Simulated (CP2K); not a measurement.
# PM6 run of CH6NOSi (SMILES CO[SiH2][NH])

Aim: the energy change on altering one bond length of CH6NOSi at PM6, from 2 runs. 

The results are computed with CP2K 2026.2.

1 further run of the same task is left out (it didn't finish).

## 1. The molecule

CH6NOSi: 10 atoms, total charge 0, spin state doublet. SMILES: `CO[SiH2][NH]`. The coordinates come from a PBE0-D4/def2-TZVP relaxation. This is one conformer, not always the lowest.

Bond lengths: C1–O2 1.408 Å, O2–Si3 1.640 Å, Si3–N4 1.736 Å, C1–H5 1.096 Å, C1–H6 1.091 Å, C1–H7 1.097 Å, Si3–H8 1.481 Å, Si3–H9 1.491 Å, N4–H10 1.020 Å. Some angles: C1–O2–Si3 124.0°, O2–Si3–N4 118.8°, O2–C1–H5 111.3°, O2–C1–H6 108.4°, O2–C1–H7 111.7°, O2–Si3–H8 105.8°, O2–Si3–H9 109.5°, N4–Si3–H8 106.1°, N4–Si3–H9 104.3°, Si3–N4–H10 118.3°.

## 2. A single-point energy at PM6

calc.inp reads:

```
&FORCE_EVAL
  METHOD Quickstep
  &DFT
    MULTIPLICITY 2
    UKS T
    &QS
      METHOD PM6
      EPS_DEFAULT 1.0E-10
      &SE
        &COULOMB
          CUTOFF [angstrom] 50
          RC_RANGE [angstrom] 0
        &END COULOMB
        &EXCHANGE
          CUTOFF [angstrom] 50
          RC_RANGE [angstrom] 0
        &END EXCHANGE
      &END SE
    &END QS
    &POISSON
      PERIODIC NONE
      POISSON_SOLVER ANALYTIC
    &END POISSON
    &SCF
      SCF_GUESS ATOMIC
      EPS_SCF 1.0E-06
      MAX_SCF 50
      &OT
        MINIMIZER DIIS
        PRECONDITIONER FULL_SINGLE_INVERSE
      &END OT
      &OUTER_SCF
        EPS_SCF 1.0E-06
        MAX_SCF 10
      &END OUTER_SCF
    &END SCF
    &PRINT
      &MOMENTS
        PERIODIC F
        REFERENCE COM
        MAX_MOMENT 1
      &END MOMENTS
      &MO_CUBES
        NLUMO 5
        NHOMO -1
        WRITE_CUBE F
      &END MO_CUBES
      &HIRSHFELD OFF
      &END HIRSHFELD
    &END PRINT
  &END DFT
  # atoms, cell and kinds
  &SUBSYS
    &CELL
      ABC 19.3 20.3 18.8
      PERIODIC NONE
    &END CELL
    &COORD
      C     -0.526500     1.373700     0.440100
      O     -0.840800     0.222100    -0.307200
      Si    -0.026700    -1.196400    -0.189500
      N      1.557800    -1.312600    -0.888600
      H      0.343900     1.892900     0.023600
      H     -1.380600     2.052000     0.404800
      H     -0.318000     1.132100     1.489300
      H     -0.860600    -2.199100    -0.891300
      H      0.179600    -1.534800     1.247500
      H      1.955200    -0.481000    -1.325900
    &END COORD
    &TOPOLOGY
      &CENTER_COORDINATES
      &END CENTER_COORDINATES
    &END TOPOLOGY
  &END SUBSYS
&END FORCE_EVAL

&GLOBAL
  PROJECT calc
  RUN_TYPE ENERGY
  PRINT_LEVEL MEDIUM
&END GLOBAL
```

On the command line:

```console
$ OMP_NUM_THREADS=1 cp2k.psmp calc.inp > calc.out
```

The program printed:

```text
CP2K| version string:                                       CP2K version 2026.2
 CP2K| Input file name                                                  calc.inp

 GLOBAL| Basis set file name                                           BASIS_SET
 GLOBAL| Potential file name                                           POTENTIAL
 GLOBAL| Coordinate file name                                      __STD_INPUT__
 GLOBAL| Method name                                                        CP2K
 GLOBAL| Project name                                                       calc
 GLOBAL| Run type                                                         ENERGY
 GLOBAL| FFT library                                                       FFTW3
 GLOBAL| Diagonalization library                                       ScaLAPACK
 GLOBAL| Global print level                                               MEDIUM
 GLOBAL| Total number of message passing processes                             1
 GLOBAL| Number of threads for this process                                    1
 GLOBAL| CPU model name                                                  UNKNOWN

 CELL| Volume [angstrom^3]:                                          7365.652000
 CELL| Vector a [angstrom]:      19.300     0.000     0.000   |a| =    19.300000
 CELL| Vector b [angstrom]:       0.000    20.300     0.000   |b| =    20.300000
 CELL| Vector c [angstrom]:       0.000     0.000    18.800   |c| =    18.800000
 CELL| Angle (b,c), alpha [degree]:                                    90.000000
 CELL| Angle (a,c), beta  [degree]:                                    90.000000
 CELL| Angle (a,b), gamma [degree]:                                    90.000000
 CELL| Numerically orthorhombic:                                             YES
 CELL| Periodicity                                                          NONE

 GENERATE|  Preliminary Number of Bonds generated:                             0
 GENERATE|  Achieved consistency in connectivity generation.

                                   2008 - 2015

 SEMIEMPIRICAL|                             Coulomb Integral cutoff/taper values
 SEMIEMPIRICAL| Cutoff [a.u.]                                             94.486
 SEMIEMPIRICAL| Taper  [a.u.]                                             94.486
 SEMIEMPIRICAL| Range  [a.u.]                                              0.000

 SEMIEMPIRICAL|                            Exchange Integral cutoff/taper values
 SEMIEMPIRICAL| Cutoff [a.u.]                                             94.486
 SEMIEMPIRICAL| Taper  [a.u.]                                             94.486
 SEMIEMPIRICAL| Range  [a.u.]                                              0.000

 ATOMIC KIND INFORMATION

  1. Atomic kind: C                                     Number of atoms:       1

     Orbital Basis Set                                             Carbon_STO-6G

       Number of orbital shell sets:                                           2
       Number of orbital shells:                                               2
       Number of primitive Cartesian functions:                               12
       Number of Cartesian basis functions:                                    4
       Number of spherical basis functions:                                    4
       Norm type:                                                              2

     AE Potential information for                                         Carbon
       Gaussian exponent of the core charge distribution:               3.373250
       Electronic configuration (s p d ...):                       2   2   0   0

  2. Atomic kind: O                                     Number of atoms:       1

     Orbital Basis Set                                             Oxygen_STO-6G

       Number of orbital shell sets:                                           2
       Number of orbital shells:                                               2
       Number of primitive Cartesian functions:                               12
       Number of Cartesian basis functions:                                    4
       Number of spherical basis functions:                                    4
       Norm type:                                                              2

     AE Potential information for                                         Oxygen
       Gaussian exponent of the core charge distribution:               3.753049
       Electronic configuration (s p d ...):                       2   4   0   0

  3. Atomic kind: Si                                    Number of atoms:       1

     Orbital Basis Set                                            Silicon_STO-6G

       Number of orbital shell sets:                                           3
       Number of orbital shells:                                               3
       Number of primitive Cartesian functions:                               18
       Number of Cartesian basis functions:                                   10
       Number of spherical basis functions:                                    9
       Norm type:                                                              2

     AE Potential information for                                        Silicon
       Gaussian exponent of the core charge distribution:               1.623245
       Electronic configuration (s p d ...):                       2   2   0   0

  4. Atomic kind: N                                     Number of atoms:       1

     Orbital Basis Set                                           Nitrogen_STO-6G

       Number of orbital shell sets:                                           2
       Number of orbital shells:                                               2
       Number of primitive Cartesian functions:                               12
       Number of Cartesian basis functions:                                    4
       Number of spherical basis functions:                                    4
       Norm type:                                                              2

     AE Potential information for                                       Nitrogen
       Gaussian exponent of the core charge distribution:               3.555556
       Electronic configuration (s p d ...):                       2   3   0   0

  5. Atomic kind: H                                     Number of atoms:       6

     Orbital Basis Set                                           Hydrogen_STO-6G

       Number of orbital shell sets:                                           1
       Number of orbital shells:                                               1
       Number of primitive Cartesian functions:                                6
       Number of Cartesian basis functions:                                    1
       Number of spherical basis functions:                                    1
       Norm type:                                                              2

     AE Potential information for                                       Hydrogen
       Gaussian exponent of the core charge distribution:              12.500000
       Electronic configuration (s p d ...):                       1   0   0   0

 MOLECULE KIND INFORMATION

 All atoms are their own molecule, skipping detailed information

 TOTAL NUMBERS AND MAXIMUM NUMBERS

  Total number of            - Atomic kinds:                                   5
                             - Atoms:                                         10
                             - Shell sets:                                    15
                             - Shells:                                        15
                             - Primitive Cartesian functions:                 90
                             - Cartesian basis functions:                     28
                             - Spherical basis functions:                     27

  Maximum angular momentum of the orbital basis functions:                     2

 MODULE QUICKSTEP: ATOMIC COORDINATES IN ANGSTROM

   Atom Kind Element         X             Y             Z       Z(eff)     Mass
      1    1 C     6      8.836200     11.597250      9.758400   4.0000  12.0107
      2    2 O     8      8.521900     10.445650      9.011100   6.0000  15.9994
      3    3 Si   14      9.336000      9.027150      9.128800   4.0000  28.0855
[... 6 lines of this table left out ...]
     10    5 H     1     11.317900      9.742550      7.992400   1.0000   1.0079

 SCF PARAMETERS         Density guess:                                    ATOMIC
                        --------------------------------------------------------
                        max_scf:                                              50
                        max_scf_history:                                       0
                        max_diis:                                              4
                        --------------------------------------------------------
                        eps_scf:                                        1.00E-06
                        eps_scf_history:                                0.00E+00
                        eps_diis:                                       0.00E+00
                        eps_eigval:                                     1.00E-05
                        --------------------------------------------------------
                        level_shift [a.u.]:                             0.000000
                        --------------------------------------------------------
                        Outer loop SCF in use
                        No variables optimised in outer loop
                        eps_scf                                         1.00E-06
                        max_scf                                               10
                        No outer loop optimization
                        step_size                                       5.00E-01

 PW_GRID| Information for grid number                                          1
 PW_GRID| Cutoff [a.u.]                                                      1.0
 PW_GRID| spherical cutoff:                                                   NO
 PW_GRID|   Bounds   1             -9       8                Points:          18
 PW_GRID|   Bounds   2             -9       8                Points:          18
 PW_GRID|   Bounds   3             -7       7                Points:          15
 PW_GRID| Volume element (a.u.^3)   10.23         Volume (a.u.^3)     49705.8841
 PW_GRID| Grid span                                                    FULLSPACE

 POISSON| Solver                                                        ANALYTIC
 POISSON| Periodicity                                                       NONE

 Extrapolation method: initial_guess

 Spin 1

 Number of electrons:                                                         13
 Number of occupied orbitals:                                                 13
 Number of molecular orbitals:                                                13

 Spin 2

 Number of electrons:                                                         12
 Number of occupied orbitals:                                                 12
 Number of molecular orbitals:                                                12

 Number of orbital functions:                                                 27
 Number of independent orbital functions:                                     27

 SCF WAVEFUNCTION OPTIMIZATION

  ----------------------------------- OT ---------------------------------------
  Minimizer      : DIIS                : direct inversion
                                         in the iterative subspace
                                         using   7 DIIS vectors
                                         safer DIIS on
  Preconditioner : FULL_SINGLE_INVERSE : inversion of
                                         H + eS - 2*(Sc)(c^T*H*c+const)(Sc)^T
  Precond_solver : DEFAULT
  stepsize       :    0.08000000                  energy_gap     :    0.08000000
  eps_taylor     :   0.10000E-15                  max_taylor     :             4
  ----------------------------------- OT ---------------------------------------

  Step     Update method      Time    Convergence         Total energy    Change
  ------------------------------------------------------------------------------
     1 OT DIIS     0.80E-01    0.0     0.13088617       -22.8533253483 -2.29E+01
     2 OT DIIS     0.80E-01    0.0     0.11999762       -23.7241052092 -8.71E-01
     3 OT DIIS     0.80E-01    0.0     0.11050739       -24.5870004767 -8.63E-01
[... 46 lines of this table left out ...]
    50 OT DIIS     0.80E-01    0.0     0.00027401       -27.4716560878 -6.71E-05

  Leaving inner SCF loop after reaching    50 steps.

  Core-core repulsion energy [eV]:                           1458.66114900141747
  Core Hamiltonian energy [eV]:                             -1210.08204683163149
  Two-electron integral energy [eV]:                        -1992.24176230044100
  Electronic energy [eV]:                                   -2206.20292798185210

  Total energy [eV]:                                         -747.54177898043474

  Atomic reference energy [eV]:                               746.33998822346189
  Heat of formation [kcal/mol]:                               -27.71395543087695

  outer SCF iter =    1 RMS gradient =   0.27E-03 energy =        -27.4716560878

  ----------------------------------- OT ---------------------------------------
  Minimizer      : DIIS                : direct inversion
                                         in the iterative subspace
                                         using   7 DIIS vectors
                                         safer DIIS on
  Preconditioner : FULL_SINGLE_INVERSE : inversion of
                                         H + eS - 2*(Sc)(c^T*H*c+const)(Sc)^T
  Precond_solver : DEFAULT
  stepsize       :    0.08000000                  energy_gap     :    0.08000000
  eps_taylor     :   0.10000E-15                  max_taylor     :             4
  ----------------------------------- OT ---------------------------------------

  Step     Update method      Time    Convergence         Total energy    Change
  ------------------------------------------------------------------------------
     1 OT DIIS     0.80E-01    0.0     0.00078109       -27.4716949056 -3.88E-05
     2 OT DIIS     0.80E-01    0.0     0.00070282       -27.4717261822 -3.13E-05
     3 OT DIIS     0.80E-01    0.0     0.00028122       -27.4718582798 -1.32E-04
[... 16 lines of this table left out ...]
    20 OT DIIS     0.80E-01    0.0     0.00000091       -27.4718896863 -2.64E-10

  *** SCF run converged in    20 steps ***

  Core-core repulsion energy [eV]:                           1458.66114900141747
  Core Hamiltonian energy [eV]:                             -1210.10344370021267
  Two-electron integral energy [eV]:                        -1992.21168164064420
  Electronic energy [eV]:                                   -2206.20928452053477

  Total energy [eV]:                                         -747.54813551911752

  Atomic reference energy [eV]:                               746.33998822346189
  Heat of formation [kcal/mol]:                               -27.86054070682990

  outer SCF iter =    2 RMS gradient =   0.91E-06 energy =        -27.4718896863
  outer SCF loop converged in   2 iterations or   70 steps

 POPULATION ANALYSIS

 # Atom  Element  Kind  Atomic population (alpha,beta)   Net charge  Spin moment
      1     C        1           2.061659     2.061300    -0.122959     0.000358
      2     O        2           3.236709     3.243840    -0.480549    -0.007131
      3     Si       3           1.824272     1.855749     0.319979    -0.031477
[... 6 lines of this table left out ...]
     10     H        5           0.364013     0.408902     0.227086    -0.044889
 # Total charge and spin        13.000000    12.000000    -0.000000

 SE_DIPOLE| Dipole type                                             non-periodic
 SE_DIPOLE| Moment [a.u.]          -0.13953722      -1.28286914      -0.36917872
 SE_DIPOLE| Moment [Debye]         -0.35466819      -3.26072779      -0.93835862
 SE_DIPOLE| Derivative [a.u.]       0.00000000       0.00000000       0.00000000

 *** WARNING in qs_scf_post_se.F:140 :: Printing of MO cube files not ***
 *** implemented for Semi-Empirical method.                           ***

 ENERGY| Total FORCE_EVAL ( QS ) energy [hartree]            -27.471889686308756

 MEMORY| Estimated peak process memory [MiB]                                 140

 -------------------------------------------------------------------------------
 ----                             MULTIGRID INFO                            ----
 -------------------------------------------------------------------------------
 total grid count     :          3660              cutoff [a.u.]            1.00

 -------------------------------------------------------------------------------
 -                                                                             -
 -                                T I M I N G                                  -
 -                                                                             -
 -------------------------------------------------------------------------------
 SUBROUTINE                       CALLS  ASD         SELF TIME        TOTAL TIME
                                MAXIMUM       AVERAGE  MAXIMUM  AVERAGE  MAXIMUM
 CP2K                                 1  1.0    0.002    0.002    0.796    0.796
 qs_energies                          1  2.0    0.000    0.000    0.790    0.790
 scf_env_do_scf                       1  3.0    0.000    0.000    0.787    0.787
 scf_env_do_scf_inner_loop           70  4.0    0.003    0.003    0.770    0.770
 qs_scf_new_mos                      70  5.0    0.000    0.000    0.700    0.700
 qs_scf_loop_do_ot                   70  6.0    0.000    0.000    0.699    0.699
 ot_scf_mini                         70  7.0    0.001    0.001    0.666    0.666
 dbcsr_multiply_generic            2914 10.2    0.038    0.038    0.593    0.593
 ot_mini                             70  8.0    0.000    0.000    0.453    0.453
 qs_ot_get_derivative               140  9.0    0.000    0.000    0.378    0.378
 make_m2s                          5828 11.2    0.019    0.019    0.254    0.254
 qs_ot_get_derivative_diag           98 10.0    0.001    0.001    0.206    0.206
 multiply_cannon                   2914 11.2    0.098    0.098    0.161    0.161
 qs_ot_get_p                        144  7.9    0.000    0.000    0.154    0.154
 make_images                       5828 12.2    0.049    0.049    0.137    0.137
 -------------------------------------------------------------------------------

 -------------------------------------------------------------------------------
```

Wall time 0.99 s (1 thread of Arm Neoverse V2, shared host).

(Part 1 of 2 ends here.)
